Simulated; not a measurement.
# A P vacancy in chalcopyrite MgSiP2, 63 atoms, charge +3

How high is the barrier for this jump? The start is relaxed, a band joins it to the far end, and PBEsol and HSE06 are the levels used.

All numbers are computed with an electronic-structure code (PAW, plane waves).

## (1) The system as built

63 atoms (16 Mg, 16 Si, 31 P); a = 11.466 Å, b = 11.466 Å, c = 10.082 Å, α = 90.00°, β = 90.00°, γ = 90.00°. All atoms were shaken off their sites by about 0.02 Å along each axis. Defect site 1: (0.604, 0.625, 0.625).

The runs, in order: (2) PBEsol relaxation at the single k point (¼, ¼, ¼), on 1 × NVIDIA GB200 with 8 threads of Arm Neoverse-V2; (3) HSE06 single point at the single k point (¼, ¼, ¼), on 1 × NVIDIA GB200 with 8 threads of Arm Neoverse-V2; (4) PBEsol band at the single k point (¼, ¼, ¼), on 1 × NVIDIA GB200 with 8 threads of Arm Neoverse-V2; (5) HSE06 single point at the single k point (¼, ¼, ¼), on 1 × NVIDIA GB200 with 8 threads of Arm Neoverse-V2.

## (2) PBEsol relaxation in the fixed cell

The input, in.yaml:

```yaml
crystal:
  lattice:
    - [11.465904, -0.000070, -0.000014]
    - [-0.000070, 11.465904, -0.000014]
    - [-0.000012, -0.000012, 10.082218]
  atoms:
    - { symbol: Mg, position: [0.001973, 0.999067, 0.997733] }
    - { symbol: Mg, position: [0.001381, 0.500871, 0.999845] }
    - { symbol: Mg, position: [0.499922, 0.001869, 0.001053] }
    - { symbol: Mg, position: [0.498971, 0.501238, 0.997832] }
    - { symbol: Mg, position: [0.002592, 0.250022, 0.250151] }
    - { symbol: Mg, position: [0.001604, 0.749245, 0.248865] }
    - { symbol: Mg, position: [0.495173, 0.252704, 0.252333] }
    - { symbol: Mg, position: [0.498663, 0.749131, 0.248335] }
    - { symbol: Mg, position: [0.248419, 0.999627, 0.750169] }
    - { symbol: Mg, position: [0.249318, 0.500682, 0.749997] }
    - { symbol: Mg, position: [0.750800, 0.000974, 0.747687] }
    - { symbol: Mg, position: [0.748452, 0.499398, 0.751775] }
    - { symbol: Mg, position: [0.249800, 0.247696, 0.501195] }
    - { symbol: Mg, position: [0.248271, 0.746782, 0.499510] }
    - { symbol: Mg, position: [0.747186, 0.248236, 0.500482] }
    - { symbol: Mg, position: [0.747062, 0.752323, 0.500696] }
    - { symbol: Si, position: [0.001377, 0.997962, 0.499361] }
    - { symbol: Si, position: [0.000212, 0.501498, 0.499804] }
    - { symbol: Si, position: [0.500676, 0.999323, 0.498993] }
    - { symbol: Si, position: [0.500648, 0.498922, 0.497817] }
    - { symbol: Si, position: [0.247160, 0.000962, 0.251126] }
    - { symbol: Si, position: [0.251667, 0.501997, 0.250512] }
    - { symbol: Si, position: [0.745620, 0.000455, 0.245297] }
    - { symbol: Si, position: [0.751057, 0.498932, 0.246868] }
    - { symbol: Si, position: [0.247922, 0.251562, 0.000887] }
    - { symbol: Si, position: [0.248626, 0.749010, 0.998516] }
    - { symbol: Si, position: [0.748656, 0.249877, 0.997104] }
    - { symbol: Si, position: [0.751459, 0.750208, 0.999895] }
    - { symbol: Si, position: [0.000433, 0.251188, 0.751583] }
    - { symbol: Si, position: [0.000910, 0.752071, 0.749267] }
    - { symbol: Si, position: [0.501707, 0.250158, 0.749763] }
    - { symbol: Si, position: [0.500934, 0.749659, 0.747198] }
    - { symbol: P, position: [0.145206, 0.124805, 0.126684] }
    - { symbol: P, position: [0.147795, 0.622918, 0.124970] }
    - { symbol: P, position: [0.643534, 0.123546, 0.125019] }
    - { symbol: P, position: [0.650040, 0.623487, 0.125514] }
    - { symbol: P, position: [0.105503, 0.121171, 0.624111] }
    - { symbol: P, position: [0.105166, 0.626450, 0.624640] }
    - { symbol: P, position: [0.605418, 0.125180, 0.624158] }
    - { symbol: P, position: [0.353571, 0.375288, 0.124791] }
    - { symbol: P, position: [0.353198, 0.873090, 0.122619] }
    - { symbol: P, position: [0.852297, 0.375083, 0.122129] }
    - { symbol: P, position: [0.853256, 0.871684, 0.121178] }
    - { symbol: P, position: [0.375191, 0.104743, 0.374308] }
    - { symbol: P, position: [0.373063, 0.605281, 0.371770] }
    - { symbol: P, position: [0.874428, 0.103509, 0.373749] }
    - { symbol: P, position: [0.875791, 0.604013, 0.376825] }
    - { symbol: P, position: [0.127373, 0.395904, 0.373850] }
    - { symbol: P, position: [0.126789, 0.895332, 0.372086] }
    - { symbol: P, position: [0.625398, 0.393291, 0.376698] }
    - { symbol: P, position: [0.627141, 0.896446, 0.374115] }
    - { symbol: P, position: [0.125407, 0.352539, 0.873889] }
    - { symbol: P, position: [0.121418, 0.853054, 0.873205] }
    - { symbol: P, position: [0.624562, 0.351733, 0.873495] }
    - { symbol: P, position: [0.627538, 0.851835, 0.876307] }
    - { symbol: P, position: [0.394713, 0.373501, 0.625888] }
    - { symbol: P, position: [0.396106, 0.874584, 0.624524] }
    - { symbol: P, position: [0.895931, 0.376704, 0.628588] }
    - { symbol: P, position: [0.898816, 0.871976, 0.626209] }
    - { symbol: P, position: [0.377506, 0.145540, 0.875793] }
    - { symbol: P, position: [0.373528, 0.643586, 0.878650] }
    - { symbol: P, position: [0.876650, 0.147351, 0.877179] }
    - { symbol: P, position: [0.876164, 0.648340, 0.876035] }
  symmetry: { detect: false }
kpoints:
  mp_grid: { grid: [1, 1, 1], shift: [0.25, 0.25, 0.25] }
hamiltonian:
  xc: pbesol
total_charge: 3
scf:
  occupations: { method: fermi_dirac, width: 0.01 }
relax:
  f_tol: 0.03
  max_steps: 80
  escape_saddle: false
  adjacent_minimum: "off"
output:
  forces: true
  eigenvalues: true
  populations: true
  charged_corrections: { epsilon: 10 }
```

Run with:

```bash
dft run in.yaml --threads 8 --pin off --max-ram 118750MiB --runs-dir r --events-out ev --progress --plain --backend cuda --devices 0, --max-vram 170GiB
```

Only the run's report was kept, not its log:

| item | value |
| --- | --- |
| plane waves | 25889 |
| k points | 1 |
| bands | 251 |
| electrons | 376 |
| SCF iterations of the last step | 7 |
| free energy (eV) | -63518.8499 |
| E at zero smearing (eV) | -63518.8499 |
| Fermi energy (eV) | 5.589 |
| largest force (eV/Å) | 0.026 on atom 45 |
| monopole term (eV) | 1.664 |

It took 4.2 s on 1 × NVIDIA GB200 with 8 threads of Arm Neoverse-V2, shared host; peak host memory 1.8 GiB.

The walk:

| accepted step | energy change (eV) | largest force component (eV/Å) | SCF cycles |
| --- | --- | --- | --- |
| 1 | 0.000 | 1.234 | 8 |
| 2 | -0.745 | 0.768 | 6 |
| 3 | -1.243 | 0.642 | 6 |
| 4 | -1.514 | 0.346 | 5 |
| 5 | -1.553 | 0.226 | 7 |
| 6 | -1.636 | 0.052 | 6 |
| 7 | -1.640 | 0.022 | 7 |

Largest shifts, less the median shift:

| atom | shift (Å) | dx | dy | dz |
| --- | --- | --- | --- | --- |
| Si20 | 0.620 | -0.276 | -0.412 | -0.371 |
| Si32 | 0.588 | -0.249 | 0.382 | 0.370 |
| Mg16 | 0.353 | 0.247 | 0.212 | -0.136 |
| Mg12 | 0.321 | 0.215 | -0.219 | 0.097 |
| P58 | 0.148 | 0.063 | -0.102 | -0.088 |
| P50 | 0.148 | 0.137 | 0.024 | 0.050 |
| Mg15 | 0.142 | 0.098 | -0.102 | 0.013 |
| P59 | 0.138 | 0.027 | 0.125 | 0.052 |

Neighbours of the vacant site, before and after:

| atom | before (Å) | after (Å) | own shift (Å) |
| --- | --- | --- | --- |
| Si32 | 2.224 | 2.810 | 0.589 |
| Mg12 | 2.543 | 2.856 | 0.321 |
| Si20 | 2.265 | 2.880 | 0.617 |
| Mg16 | 2.531 | 2.882 | 0.354 |
| P50 | 3.659 | 3.617 | 0.149 |
| P55 | 3.641 | 3.655 | 0.099 |
| P57 | 3.722 | 3.670 | 0.099 |
| P61 | 3.681 | 3.684 | 0.042 |

Top filled level 5.010 eV, lowest empty level 6.168 eV: 1.16 eV apart at the single k point (¼, ¼, ¼).

## (3) HSE06 single point

The input, in.yaml:

```yaml
crystal:
  lattice:
    - [11.465904, -0.000070, -0.000014]
    - [-0.000070, 11.465904, -0.000014]
    - [-0.000012, -0.000012, 10.082218]
  atoms:
    - { symbol: Mg, position: [0.999573, 0.000091, 0.003218] }
    - { symbol: Mg, position: [0.999059, 0.501020, 0.993770] }
    - { symbol: Mg, position: [0.498661, 0.003106, 0.001181] }
    - { symbol: Mg, position: [0.497429, 0.498322, 0.004045] }
    - { symbol: Mg, position: [0.998813, 0.249642, 0.245539] }
    - { symbol: Mg, position: [0.000095, 0.748660, 0.253767] }
    - { symbol: Mg, position: [0.501148, 0.246276, 0.251096] }
    - { symbol: Mg, position: [0.498320, 0.750446, 0.246170] }
    - { symbol: Mg, position: [0.247340, 0.996701, 0.748947] }
    - { symbol: Mg, position: [0.246266, 0.503633, 0.748323] }
    - { symbol: Mg, position: [0.755311, 0.008741, 0.751986] }
    - { symbol: Mg, position: [0.767228, 0.480486, 0.761499] }
    - { symbol: Mg, position: [0.245797, 0.249917, 0.497639] }
    - { symbol: Mg, position: [0.244854, 0.743880, 0.498388] }
    - { symbol: Mg, position: [0.755742, 0.239499, 0.501947] }
    - { symbol: Mg, position: [0.768685, 0.770928, 0.487330] }
    - { symbol: Si, position: [0.004432, 0.001518, 0.498700] }
    - { symbol: Si, position: [0.000040, 0.499272, 0.499054] }
    - { symbol: Si, position: [0.500609, 0.002476, 0.499832] }
    - { symbol: Si, position: [0.476609, 0.463097, 0.461162] }
    - { symbol: Si, position: [0.250757, 0.001013, 0.250228] }
    - { symbol: Si, position: [0.245365, 0.497024, 0.244295] }
    - { symbol: Si, position: [0.750404, 0.998552, 0.249303] }
    - { symbol: Si, position: [0.751104, 0.504061, 0.245093] }
    - { symbol: Si, position: [0.251248, 0.248249, 0.999125] }
    - { symbol: Si, position: [0.246363, 0.751787, 0.004542] }
    - { symbol: Si, position: [0.749773, 0.253374, 0.998907] }
    - { symbol: Si, position: [0.750828, 0.746902, 0.004483] }
    - { symbol: Si, position: [0.005634, 0.249069, 0.751208] }
    - { symbol: Si, position: [0.000130, 0.751329, 0.750350] }
    - { symbol: Si, position: [0.500400, 0.246085, 0.748459] }
    - { symbol: Si, position: [0.479230, 0.783162, 0.784037] }
    - { symbol: P, position: [0.147393, 0.124963, 0.125064] }
    - { symbol: P, position: [0.142760, 0.624050, 0.123728] }
    - { symbol: P, position: [0.648134, 0.125407, 0.123905] }
    - { symbol: P, position: [0.642563, 0.624844, 0.124537] }
    - { symbol: P, position: [0.107064, 0.124430, 0.624986] }
    - { symbol: P, position: [0.100001, 0.624578, 0.625182] }
    - { symbol: P, position: [0.604684, 0.123312, 0.625318] }
    - { symbol: P, position: [0.354062, 0.371964, 0.127020] }
    - { symbol: P, position: [0.353714, 0.875637, 0.124774] }
    - { symbol: P, position: [0.853677, 0.378193, 0.122618] }
    - { symbol: P, position: [0.854114, 0.872340, 0.126603] }
    - { symbol: P, position: [0.374806, 0.104620, 0.376825] }
    - { symbol: P, position: [0.373477, 0.601300, 0.367507] }
    - { symbol: P, position: [0.877851, 0.100498, 0.370864] }
    - { symbol: P, position: [0.869940, 0.603445, 0.380968] }
    - { symbol: P, position: [0.122653, 0.396253, 0.372739] }
    - { symbol: P, position: [0.127488, 0.895298, 0.375117] }
    - { symbol: P, position: [0.637405, 0.395518, 0.381816] }
    - { symbol: P, position: [0.621106, 0.895446, 0.373416] }
    - { symbol: P, position: [0.128453, 0.355100, 0.875178] }
    - { symbol: P, position: [0.123663, 0.853270, 0.877165] }
    - { symbol: P, position: [0.619797, 0.355017, 0.874175] }
    - { symbol: P, position: [0.634178, 0.856066, 0.872363] }
    - { symbol: P, position: [0.395322, 0.375709, 0.628294] }
    - { symbol: P, position: [0.396649, 0.869079, 0.616963] }
    - { symbol: P, position: [0.901504, 0.367982, 0.620019] }
    - { symbol: P, position: [0.901184, 0.883013, 0.631468] }
    - { symbol: P, position: [0.374275, 0.144086, 0.871770] }
    - { symbol: P, position: [0.374138, 0.647136, 0.879429] }
    - { symbol: P, position: [0.878447, 0.150827, 0.879253] }
    - { symbol: P, position: [0.869399, 0.647912, 0.867937] }
  symmetry: { detect: false }
kpoints:
  mp_grid: { grid: [1, 1, 1], shift: [0.25, 0.25, 0.25] }
hamiltonian:
  xc: hse06
total_charge: 3
scf:
  occupations: { method: fermi_dirac, width: 0.01 }
output:
  forces: true
  eigenvalues: true
  populations: true
  charged_corrections: { epsilon: 10 }
  eigenstates: { kpoints: [[0.25, 0.25, 0.25]], e_range: [-6.0, 6.0], localisation: true }
```

Run with:

```bash
dft run in.yaml --threads 8 --pin off --max-ram 118750MiB --runs-dir r --events-out ev --progress --plain --backend cuda --devices 0, --max-vram 170GiB
```

The log of this run was not kept. Its report gave:

| item | value |
| --- | --- |
| plane waves | 25889 |
| k points | 1 |
| bands | 251 |
| electrons | 376 |
| SCF iterations | 22 |
| outer exchange loops | 2 |
| free energy (eV) | -64451.9508 |
| E at zero smearing (eV) | -64451.9508 |
| Fermi energy (eV) | 5.506 |
| largest force (eV/Å) | 0.224 on atom 50 |
| monopole term (eV) | 1.664 |

It took 14 s on 1 × NVIDIA GB200 with 8 threads of Arm Neoverse-V2, shared host; peak host memory 3.6 GiB.

At the single k point (¼, ¼, ¼) the filled levels end at 4.594 eV and the empty ones begin at 6.418 eV, a spacing of 1.82 eV.

Frontier states and how far they spread:

| level (eV) | spin | filling | atoms sharing it | main element | its share | largest atom |
| --- | --- | --- | --- | --- | --- | --- |
| -0.30 | both | 2.00 | 32.5 | P | 0.75 | – |
| -0.26 | both | 2.00 | 33.6 | P | 0.76 | – |
| -0.21 | both | 2.00 | 35.2 | P | 0.76 | – |
| -0.11 | both | 2.00 | 38.0 | P | 0.76 | – |
| -0.07 | both | 2.00 | 27.0 | P | 0.77 | – |
| 0.00 | both | 2.00 | 28.3 | P | 0.77 | P37 (0.11) |
| 1.82 | both | 0.00 | 13.6 | Si | 0.42 | Si32 (0.20) |
| 2.17 | both | 0.00 | 11.4 | Si | 0.48 | Si20 (0.23) |

The largest force by HSE06 is 0.22 eV/Å, on P50: the geometry is not this level's minimum.

## (4) Nudged elastic band for the jump

Edit in.yaml of step 3 so:

```diff
@@ -73,3 +73,3 @@
 hamiltonian:
-  xc: hse06
+  xc: pbesol
 total_charge: 3
@@ -77,7 +77,70 @@
   occupations: { method: fermi_dirac, width: 0.01 }
-output:
-  forces: true
-  eigenvalues: true
-  populations: true
-  charged_corrections: { epsilon: 10 }
-  eigenstates: { kpoints: [[0.25, 0.25, 0.25]], e_range: [-6.0, 6.0], localisation: true }
+neb:
+  images: 5
+  f_tol: 0.06
+  max_iterations: 90
+  relax_end_points: true
+  final_atoms:
+    - { symbol: Mg, position: [0.999573, 0.000091, 0.003218] }
+    - { symbol: Mg, position: [0.999059, 0.501020, 0.993770] }
+    - { symbol: Mg, position: [0.498661, 0.003106, 0.001181] }
+    - { symbol: Mg, position: [0.497429, 0.498322, 0.004045] }
+    - { symbol: Mg, position: [0.998813, 0.249642, 0.245539] }
+    - { symbol: Mg, position: [0.000095, 0.748660, 0.253767] }
+    - { symbol: Mg, position: [0.501148, 0.246276, 0.251096] }
+    - { symbol: Mg, position: [0.498320, 0.750446, 0.246170] }
+    - { symbol: Mg, position: [0.247340, 0.996701, 0.748947] }
+    - { symbol: Mg, position: [0.246266, 0.503633, 0.748323] }
+    - { symbol: Mg, position: [0.755311, 0.008741, 0.751986] }
+    - { symbol: Mg, position: [0.767228, 0.480486, 0.761499] }
+    - { symbol: Mg, position: [0.245797, 0.249917, 0.497639] }
+    - { symbol: Mg, position: [0.244854, 0.743880, 0.498388] }
+    - { symbol: Mg, position: [0.755742, 0.239499, 0.501947] }
+    - { symbol: Mg, position: [0.768685, 0.770928, 0.487330] }
+    - { symbol: Si, position: [0.004432, 0.001518, 0.498700] }
+    - { symbol: Si, position: [0.000040, 0.499272, 0.499054] }
+    - { symbol: Si, position: [0.500609, 0.002476, 0.499832] }
+    - { symbol: Si, position: [0.476609, 0.463097, 0.461162] }
+    - { symbol: Si, position: [0.250757, 0.001013, 0.250228] }
+    - { symbol: Si, position: [0.245365, 0.497024, 0.244295] }
+    - { symbol: Si, position: [0.750404, 0.998552, 0.249303] }
+    - { symbol: Si, position: [0.751104, 0.504061, 0.245093] }
+    - { symbol: Si, position: [0.251248, 0.248249, 0.999125] }
+    - { symbol: Si, position: [0.246363, 0.751787, 0.004542] }
+    - { symbol: Si, position: [0.749773, 0.253374, 0.998907] }
+    - { symbol: Si, position: [0.750828, 0.746902, 0.004483] }
+    - { symbol: Si, position: [0.005634, 0.249069, 0.751208] }
+    - { symbol: Si, position: [0.000130, 0.751329, 0.750350] }
+    - { symbol: Si, position: [0.500400, 0.246085, 0.748459] }
+    - { symbol: Si, position: [0.479230, 0.783162, 0.784037] }
+    - { symbol: P, position: [0.147393, 0.124963, 0.125064] }
+    - { symbol: P, position: [0.142760, 0.624050, 0.123728] }
+    - { symbol: P, position: [0.648134, 0.125407, 0.123905] }
+    - { symbol: P, position: [0.642563, 0.624844, 0.124537] }
+    - { symbol: P, position: [0.107064, 0.124430, 0.624986] }
+    - { symbol: P, position: [0.100001, 0.624578, 0.625182] }
+    - { symbol: P, position: [0.604684, 0.123312, 0.625318] }
+    - { symbol: P, position: [0.354062, 0.371964, 0.127020] }
+    - { symbol: P, position: [0.353714, 0.875637, 0.124774] }
+    - { symbol: P, position: [0.853677, 0.378193, 0.122618] }
+    - { symbol: P, position: [0.854114, 0.872340, 0.126603] }
+    - { symbol: P, position: [0.374806, 0.104620, 0.376825] }
+    - { symbol: P, position: [0.373477, 0.601300, 0.367507] }
+    - { symbol: P, position: [0.877851, 0.100498, 0.370864] }
+    - { symbol: P, position: [0.869940, 0.603445, 0.380968] }
+    - { symbol: P, position: [0.122653, 0.396253, 0.372739] }
+    - { symbol: P, position: [0.127488, 0.895298, 0.375117] }
+    - { symbol: P, position: [0.603640, 0.625000, 0.625000] }
+    - { symbol: P, position: [0.621106, 0.895446, 0.373416] }
+    - { symbol: P, position: [0.128453, 0.355100, 0.875178] }
+    - { symbol: P, position: [0.123663, 0.853270, 0.877165] }
+    - { symbol: P, position: [0.619797, 0.355017, 0.874175] }
+    - { symbol: P, position: [0.634178, 0.856066, 0.872363] }
+    - { symbol: P, position: [0.395322, 0.375709, 0.628294] }
+    - { symbol: P, position: [0.396649, 0.869079, 0.616963] }
+    - { symbol: P, position: [0.901504, 0.367982, 0.620019] }
+    - { symbol: P, position: [0.901184, 0.883013, 0.631468] }
+    - { symbol: P, position: [0.374275, 0.144086, 0.871770] }
+    - { symbol: P, position: [0.374138, 0.647136, 0.879429] }
+    - { symbol: P, position: [0.878447, 0.150827, 0.879253] }
+    - { symbol: P, position: [0.869399, 0.647912, 0.867937] }
```

Run with:

```bash
dft run in.yaml --threads 8 --pin off --max-ram 118750MiB --runs-dir r --events-out ev --progress --plain --backend cuda --devices 0, --max-vram 170GiB
```

Only the run's report was kept, not its log:

| item | value |
| --- | --- |
| plane waves | 25889 |
| k points | 1 |
| bands | 251 |
| electrons | 376 |
| SCF iterations of the last step | 6 |
| free energy (eV) | -63517.5221 |
| E at zero smearing (eV) | -63517.5221 |
| Fermi energy (eV) | 5.593 |
| largest force (eV/Å) | 0.014 on atom 20 |

Wall time 28 s (1 × NVIDIA GB200 with 8 threads of Arm Neoverse-V2, shared host); peak host memory 2.5 GiB.

The converged band, image by image:

| image | path (Å) | energy (eV) | P50: x | y | z (Å) |
| --- | --- | --- | --- | --- | --- |
| 0 | 0.00 | 0.000 | 7.308 | 4.535 | 3.850 |
| 1 | 0.85 | 0.184 | 7.445 | 4.944 | 4.272 |
| 2 | 1.71 | 0.490 | 7.567 | 5.464 | 4.651 |
| 3 | 2.56 | 0.922 | 7.514 | 6.098 | 4.935 |
| 4 | 3.42 | 1.328 | 7.304 | 6.475 | 5.390 |
| 5 | 4.28 | 0.553 | 7.022 | 6.930 | 5.915 |
| 6 | 5.15 | -0.003 | 6.913 | 7.174 | 6.356 |

At the highest image the nearest atoms to P50 are Si20 at 2.10 Å, Mg12 at 2.51 Å, Mg16 at 2.54 Å, P47 at 3.36 Å, Si24 at 3.53 Å.

The barrier read from these images is 1.33 eV, at the single k point (¼, ¼, ¼) in a cell of 63 atoms.

(Part 1 of 2 ends here.)
